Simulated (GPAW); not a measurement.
Crystal: RuSe.

```
CELL_PARAMETERS angstrom
3.18769 0.00000 0.00000
0.00000 3.18769 0.00000
0.00000 0.00000 3.18769
ATOMIC_POSITIONS crystal
Ru 0.00000 0.00000 0.00000
Se 0.50000 0.50000 0.50000
```

The cell comes from a database or a generator and needn't be the stable form of this composition.

| Property | Result |
| --- | --- |
| Program | GPAW 26.7.0 |
| Task | relaxation of cell and atoms |
| Functional | LDA |
| Potentials or basis | the program's PAW data sets (release 1.2.1) made for this functional |
| Cutoff | 600 eV |
| Basis | pw |
| k mesh | 8 × 8 × 8 |
| Occupations | fermi-dirac, width 0.05 eV |
| Spin | no spin polarisation |

At the start: pressure -18.5 GPa; volume 16.20 Å³/atom.

Q: How do energy, volume and symmetry change on relaxing?

A: Over 5 steps the energy falls by 112.3 meV/atom and the volume is 14.44 Å³/atom (-10.9 %); space group Pm-3m (No. 221, to 0.05 Å).

Step by step:
```
step  energy change (eV)  largest force (eV/Å)  pressure (GPa)  volume (Å³)
   1              0.0000                0.0000          -18.47        32.39
   2             -0.1258                0.0000          -13.31        31.12
   3             -0.2197                0.0000            3.35        28.44
   4             -0.2245                0.0000           -0.38        28.92
   5             -0.2245                0.0000           -0.01        28.87
```

Final structure:
```xyz
2
Lattice="3.0679 0.0000 0.0000 0.0000 3.0679 0.0000 0.0000 0.0000 3.0679" Properties=species:S:1:pos:R:3 pbc="T T T"
Ru    0.0000    0.0000    0.0000
Se    1.5339    1.5339    1.5339
```

Caveat: the real-space grid changes only in steps as the cell moves.

Timing: the LDA cell relaxation behind this (2 atoms in its input) took 52 s on one thread of Arm Neoverse V2. The host was shared with other jobs.
